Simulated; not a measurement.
# GdOsS3: from a guess to a relaxed structure

Aim: relax a trial structure of GdOsS3 and see where it ends.

Computed with an electronic-structure code (DFT PBE, scalar-relativistic, plane waves, PAW, unless a step's input says otherwise).

## Step 1: The starting structure

Symmetry: P-6m2, No. 187, hexagonal system. The conventional cell has a = 4.450 Å, b = 4.450 Å, c = 7.830 Å, α = 90.00°, β = 90.00°, γ = 120.00°. Gd (site symmetry -6m2) has 2 S at 1.86 Å as nearest neighbours. Os (site symmetry -6m2) has 5 S at 2.06 to 2.57 Å as nearest neighbours. Around S (site symmetry 3m) lie 1 Gd at 1.86 Å and 1 Os at 2.06 Å. S (site symmetry -6m2) has 3 Os at 2.57 Å as nearest neighbours.

Coordinates:

```cif
data_structure
_symmetry_space_group_name_H-M 'P 1'
_symmetry_Int_Tables_number 1
_cell_length_a 4.4498
_cell_length_b 4.4498
_cell_length_c 7.8296
_cell_angle_alpha 90.000
_cell_angle_beta 90.000
_cell_angle_gamma 120.000
_cell_volume 134.26
loop_
_atom_site_label
_atom_site_type_symbol
_atom_site_fract_x
_atom_site_fract_y
_atom_site_fract_z
_atom_site_occupancy
Gd1 Gd 0.00000 0.00000 0.50000 1
Os1 Os 0.00000 0.00000 0.00000 1
S1 S 0.00000 0.00000 0.26250 1
S2 S 0.00000 0.00000 0.73750 1
S3 S 0.66667 0.33333 0.00000 1
```

Recipe of the guess: random cell by space group and Wyckoff sites (P-6m2, No. 187). Lengths come from tabulated atomic sizes and are only a guess.

## Step 2: A first look at the guess

input.yaml

```yaml
crystal:
  lattice:
    - [4.4497767, 0.0, 0.0]
    - [-2.22488835, 3.85361966, 0.0]
    - [0.0, 0.0, 7.82958507]
  atoms:
    - { symbol: Gd, position: [0.0, 0.0, 0.5], spin: 7.0 }
    - { symbol: Os, position: [0.0, 0.0, 0.0], spin: 1.0 }
    - { symbol: S, position: [0.0, 0.0, 0.26250478] }
    - { symbol: S, position: [0.0, 0.0, 0.73749522] }
    - { symbol: S, position: [0.66666667, 0.33333333, 0.0] }
basis:
  ecutwfc: 420
kpoints:
  mp_grid: { grid: [6, 6, 2] }
hamiltonian:
  xc: pbe
scf:
  occupations: { method: gaussian, width: 0.1 }
  lower_state_search: "off"
output:
  forces: true
  stress: true
  eigenvalues: true
  populations: true
magnetization:
  spin_polarized: true
```

The run is started by

```
> dft run input.yaml --threads 1 --pin off --max-ram 2560MiB --backend cpu --events-out ev --progress --plain --runs-dir out
```

The log of the run, shortened:

```text
[...]
SCF converged after 37 iterations
an eigenvalue changed by more than its tolerance at an iteration that met the thresholds in force, so the SCF went on 1 time: the last check found none over its tolerance
Magnetization: 5.8548 μB (28.9274 up, 23.0726 down)
Absolute magnetization: 7.5517 μB (∫|ρ↑−ρ↓|, with the PAW one-centre terms)
Spin contamination: 0.7802 ħ² per cell (⟨S²⟩ above its minimum at these occupations)
Per-site moments (μB) at R_I (Å): [(5.954702515448008, 0.7670392243422007), (-0.40027725459406244, 0.8478126963452994), (-0.03914522398816881, 0.7670392243422007), (-0.039145223988170684, 0.7670392243422007), (0.00917542408731546, 1.0597454069631118)]
[...]
  atom   2  Os     0.00000000    -0.00000000    -0.00000000
  atom   3  S      0.00000000    -0.00000000   -12.29797846
  atom   4  S     -0.00000000    -0.00000000    12.29797846
  atom   5  S      0.00000000    -0.00000000     0.00000000
[...]
--- Stress (GPa, compression-positive) ---
       -6.537871       0.000000      -0.000000
        0.000000      -6.537871       0.000000
       -0.000000       0.000000      99.853633
  P = ⅓ Tr σ = 28.9260 GPa (289.260 kbar)
--- Band table (eV; the first three rows and the last of 28) ---
[...]
--- Löwdin populations: 5 sites ---
  site symbol       q [e]    m [muB]
     0     Gd     18.5137     6.6397
     1     Os     15.6546    -0.6504
     2      S      5.4494    -0.0657
     3      S      5.4494    -0.0657
     4      S      6.4071    -0.0169
  spilling = 0.010111 (of n_electrons = 52.000000)
```

It took 54 s on 1 thread of Arm Neoverse V2, shared host; peak memory 0.41 GiB.

Site by site:

```csv
atom,moment in the atom's sphere (μB),Löwdin electrons
Gd1,5.95,18.51
Os2,-0.40,15.65
S3,-0.04,5.45
S4,-0.04,5.45
S5,0.01,6.41
```

The Löwdin counts miss 0.53 of the 52 electrons, which the atomic orbitals do not span, so they are no charges.

From the probe: pressure 28.9 GPa, largest force 12.30 eV/Å, gap on this mesh none (metal). A guess like this is first relaxed loosely on the coarse mesh.

[end of part 1 of 3]
